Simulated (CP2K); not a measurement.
**doublet CH3In+ at 3 levels**

We compute a comparison of 3 runs (PM6, GFN2-xTB, GFN1-xTB) of doublet CH3In+. 

The calculation is run with CP2K 2026.2.

2 further runs of the same task are left out: 2 set aside as unsound or not needed.

**1. The system as given**

CH3In+: 5 atoms, total charge +1, spin state doublet. SMILES of the parent species: `C[In]`. The shape is that of a PBE0-D4/def2-TZVP optimisation. That shape belongs to the parent species and isn't relaxed for this state.

Bond lengths: C1–In2 2.238 Å, C1–H3 1.096 Å, C1–H4 1.096 Å, C1–H5 1.096 Å. Angles: In2–C1–H3 111.3°, In2–C1–H4 111.3°, In2–C1–H5 111.3°, H3–C1–H4 107.6°, H3–C1–H5 107.6°, H4–C1–H5 107.6°.

**2. The energy at PM6 (run 1)**

File calc.inp:

```
&GLOBAL
  PROJECT_NAME calc
  RUN_TYPE ENERGY
  PRINT_LEVEL MEDIUM
&END GLOBAL

&FORCE_EVAL
  METHOD QUICKSTEP
  &DFT
    CHARGE 1
    MULTIPLICITY 2
    UNRESTRICTED_KOHN_SHAM T
    &QS
      METHOD PM6
      EPS_DEFAULT 1.0E-10
      &SE
        &COULOMB
          CUTOFF [angstrom] 50
          RC_RANGE [angstrom] 0
        &END COULOMB
        &EXCHANGE
          CUTOFF [angstrom] 50
          RC_RANGE [angstrom] 0
        &END EXCHANGE
      &END SE
    &END QS
    &POISSON
      PERIODIC NONE
      POISSON_SOLVER ANALYTIC
    &END POISSON
    &SCF
      SCF_GUESS ATOMIC
      EPS_SCF 1.0E-06
      MAX_SCF 80
      ADDED_MOS 8
      &DIAGONALIZATION
        ALGORITHM STANDARD
      &END DIAGONALIZATION
      &MIXING
        METHOD DIRECT_P_MIXING
        ALPHA 0.4
      &END MIXING
    &END SCF
    &PRINT
      &MOMENTS
        PERIODIC F
        REFERENCE COM
        MAX_MOMENT 1
      &END MOMENTS
      &MO ON
        ENERGIES T
        OCCUPATION_NUMBERS T
        NDIGITS 6
        &EACH
          QS_SCF 0
        &END EACH
        ADD_LAST NUMERIC
      &END MO
      &HIRSHFELD OFF
      &END HIRSHFELD
    &END PRINT
  &END DFT
  &SUBSYS
    &CELL
      ABC [angstrom] 14.7 13.8 13.7
      PERIODIC NONE
    &END CELL
    &COORD
      C     -0.182770     0.073150    -0.070580
      In     1.772750    -0.709460     0.684610
      H     -0.972960    -0.040920     0.680150
      H     -0.502560    -0.460530    -0.972760
      H     -0.114460     1.137770    -0.321410
    &END COORD
    &TOPOLOGY
      &CENTER_COORDINATES
      &END CENTER_COORDINATES
    &END TOPOLOGY
  &END SUBSYS
&END FORCE_EVAL
```

Command:

```
$ OMP_NUM_THREADS=1 cp2k.psmp -i calc.inp -o calc.out
```

What it wrote:

```text
CP2K| version string:                                       CP2K version 2026.2
[...]
 GLOBAL| Method name                                                        CP2K
[...]
 GLOBAL| Run type                                                         ENERGY
[...]
 *** WARNING in qs_environment.F:2191 :: More ADDED_MOs requested for beta ***
 *** spin than available.                                                  ***
[...]
                             - Atoms:                                          5
[...]
                             - Spherical basis functions:                     11
[...]
 Number of electrons:                                                          5
[...]
     1 P_Mix/Diag. 0.40E+00    0.0     0.64627491        -5.0278962562 -5.03E+00
[...]
    21 DIIS/Diag.  0.16E-06    0.0     0.00000057        -7.6981789213 -3.42E-12
  *** SCF run converged in    21 steps ***
  Core-core repulsion energy [eV]:                            262.41925989853490
  Core Hamiltonian energy [eV]:                              -314.07486886068926
  Two-electron integral energy [eV]:                         -315.64498532202572
  Electronic energy [eV]:                                    -471.89736152170207
  Total energy [eV]:                                         -209.47810162316722
  Atomic reference energy [eV]:                               218.25258717316819
  Heat of formation [kcal/mol]:                               202.34445975781810
[...]
 SE_DIPOLE| Moment [Debye]          0.42014940      -0.16813290       0.16225870
 SE_DIPOLE| Derivative [a.u.]       0.00000000       0.00000000       0.00000000
 ENERGY| Total FORCE_EVAL ( QS ) energy [hartree]             -7.698178921271425
[...]
```

Wall time 0.28 s (1 thread of Arm Neoverse V1, shared host).

**3. A single-point energy at GFN2-xTB (run 2)**

File molecule.xyz:

```xyz
5

C     -0.182770     0.073150    -0.070580
In     1.772750    -0.709460     0.684610
H     -0.972960    -0.040920     0.680150
H     -0.502560    -0.460530    -0.972760
H     -0.114460     1.137770    -0.321410
```

File mol.inp:

```
&GLOBAL
  PROJECT_NAME mol
  RUN_TYPE ENERGY
  PRINT_LEVEL MEDIUM
&END GLOBAL
&FORCE_EVAL
  METHOD QS
  &DFT
    CHARGE 1
    MULTIPLICITY 2
    UKS T
    ! Quickstep
    &QS
      METHOD XTB
      EPS_DEFAULT 1.0E-10
      &XTB
        GFN_TYPE TBLITE
        &TBLITE
          METHOD GFN2
        &END TBLITE
        CHECK_ATOMIC_CHARGES F
      &END XTB
    &END QS
    &POISSON
      PERIODIC NONE
      POISSON_SOLVER ANALYTIC
    &END POISSON
    &SCF
      SCF_GUESS ATOMIC
      EPS_SCF 1.0E-07
      MAX_SCF 150
      ADDED_MOS 4
      &DIAGONALIZATION
        ALGORITHM STANDARD
      &END DIAGONALIZATION
      &MIXING
        METHOD DIRECT_P_MIXING
        ALPHA 0.4
      &END MIXING
      &SMEAR ON
        METHOD FERMI_DIRAC
        ELECTRONIC_TEMPERATURE [K] 300
        FIXED_MAGNETIC_MOMENT 1.0
      &END SMEAR
    &END SCF
    &PRINT
      &MOMENTS
        PERIODIC F
        REFERENCE COM
        MAX_MOMENT 1
      &END MOMENTS
      &MO ON
        ENERGIES T
        OCCUPATION_NUMBERS T
        NDIGITS 6
        &EACH
          QS_SCF 0
        &END EACH
        ADD_LAST NUMERIC
      &END MO
      &HIRSHFELD OFF
      &END HIRSHFELD
    &END PRINT
  &END DFT
  &SUBSYS
    &CELL
      ABC 14.7 13.8 13.7
      PERIODIC NONE
    &END CELL
    &TOPOLOGY
      COORD_FILE_NAME molecule.xyz
      COORD_FILE_FORMAT XYZ
      &CENTER_COORDINATES
      &END CENTER_COORDINATES
    &END TOPOLOGY
  &END SUBSYS
&END FORCE_EVAL
```

Command:

```
$ OMP_NUM_THREADS=1 cp2k.psmp mol.inp > mol.out
```

What it wrote:

```text
CP2K| version string:                                       CP2K version 2026.2
[...]
 GLOBAL| Method name                                                        CP2K
[...]
 GLOBAL| Run type                                                         ENERGY
[...]
                             - Atoms:                                          5
[...]
                             - Spherical basis functions:                     16
[...]
 Number of electrons:                                                          5
[...]
  *** SCF run converged in    12 steps ***
[...]
  Fermi energy:                                                -0.51530238541129
[...]
 TB_DIPOLE| Moment [Debye]         -2.33938883       0.93622995      -0.90343537
 TB_DIPOLE| Derivative [a.u.]       0.00000000       0.00000000       0.00000000
[...]
 ENERGY| Total FORCE_EVAL ( QS ) energy [hartree]             -4.432124038899944
[...]
```

Wall time 0.26 s (1 thread of Arm Neoverse V1, shared host).

**4. A single-point energy at GFN1-xTB (run 3)**

File qs.inp:

```
&GLOBAL
  PROJECT_NAME qs
  RUN_TYPE ENERGY
  PRINT_LEVEL MEDIUM
&END GLOBAL

&FORCE_EVAL
  METHOD QUICKSTEP
  &DFT
    CHARGE 1
    MULTIPLICITY 2
    UKS T
    &QS
      METHOD XTB
      EPS_DEFAULT 1.0E-10
      &XTB
        GFN_TYPE 1
        CHECK_ATOMIC_CHARGES F
      &END XTB
    &END QS
    &POISSON
      PERIODIC NONE
      POISSON_SOLVER ANALYTIC
    &END POISSON
    &SCF
      SCF_GUESS ATOMIC
      EPS_SCF 1.0E-07
      MAX_SCF 50
      &OT
        MINIMIZER DIIS
        PRECONDITIONER FULL_ALL
      &END OT
      &OUTER_SCF
        EPS_SCF 1.0E-07
        MAX_SCF 8
      &END OUTER_SCF
    &END SCF
    &PRINT
      &MOMENTS
        PERIODIC F
        REFERENCE COM
        MAX_MOMENT 1
      &END MOMENTS
      &MO_CUBES
        NLUMO 5
        NHOMO -1
        WRITE_CUBE F
      &END MO_CUBES
      &HIRSHFELD OFF
      &END HIRSHFELD
    &END PRINT
  &END DFT
  &SUBSYS
    &CELL
      ABC 12.7 11.8 11.7
      PERIODIC NONE
    &END CELL
    &COORD
      UNIT bohr
      C     -0.3453852     0.1382335    -0.1333769
      In     3.3500120    -1.3406851     1.2937254
      H     -1.8386279    -0.0773276     1.2852972
      H     -0.9497008    -0.8702756    -1.8382500
      H     -0.2162981     2.1500737    -0.6073769
    &END COORD
    &TOPOLOGY
      &CENTER_COORDINATES
      &END CENTER_COORDINATES
    &END TOPOLOGY
  &END SUBSYS
&END FORCE_EVAL
```

Command:

```
$ OMP_NUM_THREADS=1 cp2k.psmp -i qs.inp > qs.out 2>&1
```

What it wrote:

```text
CP2K| version string:                                       CP2K version 2026.2
[...]
 GLOBAL| Method name                                                        CP2K
[...]
 GLOBAL| Run type                                                         ENERGY
[...]
                             - Atoms:                                          5
[...]
                             - Spherical basis functions:                     19
[...]
 Number of electrons:                                                          5
[...]
     1 OT DIIS     0.15E+00    0.0     0.00737089        -4.7786039456 -4.78E+00
[...]
     8 OT DIIS     0.15E+00    0.0     3.4020E-09        -4.7801188454 -4.73E-13
  *** SCF run converged in     8 steps ***
[...]
 TB_DIPOLE| Moment [Debye]         -1.21332952       0.48557800      -0.46856901
 TB_DIPOLE| Derivative [a.u.]       0.00000000       0.00000000       0.00000000
[...]
 ENERGY| Total FORCE_EVAL ( QS ) energy [hartree]             -4.780118845439176
[...]
```

Run time: 0.44 s. Hardware: 1 thread of Arm Neoverse V1, shared host.

**5. The series**

```tsv
run	level	SCF convergence threshold	iteration cap	energy (Eh)	HOMO energy (eV)	LUMO energy (eV)	wall time
1	PM6	1e-06	80	-7.698179	-17.24	-6.88	0.28 s
2	GFN2-xTB	1e-07	150	-4.432124	-16.32	-15.49	0.26 s
3	GFN1-xTB	1e-07	50	-4.780119	-15.56	–	0.44 s
```

**6. Results**

| quantity | value |
| --- | --- |
| run 3: total energy | -4.78012 Eh |
| run 3: HOMO energy (highest over α and β) | -15.56 eV |
| run 3: dispersion energy | -2.67 kJ/mol |

What this shows: Force-field and semi-empirical energies have zeros of their own, so their totals don't compare. All runs together took 0.98 s, the longest 0.44 s.
